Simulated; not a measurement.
The system is ZrB.

```
CELL_PARAMETERS angstrom
0.00000 2.32500 2.32500
2.32500 0.00000 2.32500
2.32500 2.32500 0.00000
ATOMIC_POSITIONS crystal
Zr 0.00000 0.00000 0.00000
B 0.50000 0.50000 0.50000
```

Program: an electronic-structure code. Alike in all runs: cell as given; k mesh 10 × 10 × 10. Hardware: 1 thread of AMD EPYC 7B13 (Zen 3), with other jobs on the host.

**Question.** Order these runs on this cell by their wall time, lowest first.
A. task single point; level r2SCAN+rVV10; potentials or basis PseudoDojo stringent (PBE files); spin off; cutoff (eV) 1034; smearing fermi-dirac 0.025 eV; other keys scf.occupations.method = fermi_dirac; scf.occupations.width = 0.025
B. task single point; level PBE; potentials or basis built-in PAW; spin off; cutoff (eV) 420; smearing fermi-dirac 0.05 eV
C. task projected density of states; level revPBE+D3(BJ)-ATM+U; potentials or basis built-in PAW; spin SOC, no magnetisation; U Zr d U = 8 eV; cutoff (eV) 420; smearing cold 0.1 eV; double counting fll; hubbard projectors ortho-atomic (the default)

**Answer.** B (0.9 s), A (7.9 s), C (18 s).

Caveats: U without spin polarisation on a metal has little footing (some runs); the U is typed as a test and isn't derived for this compound (some runs); the meta-GGA runs on potentials made for a GGA (some runs).
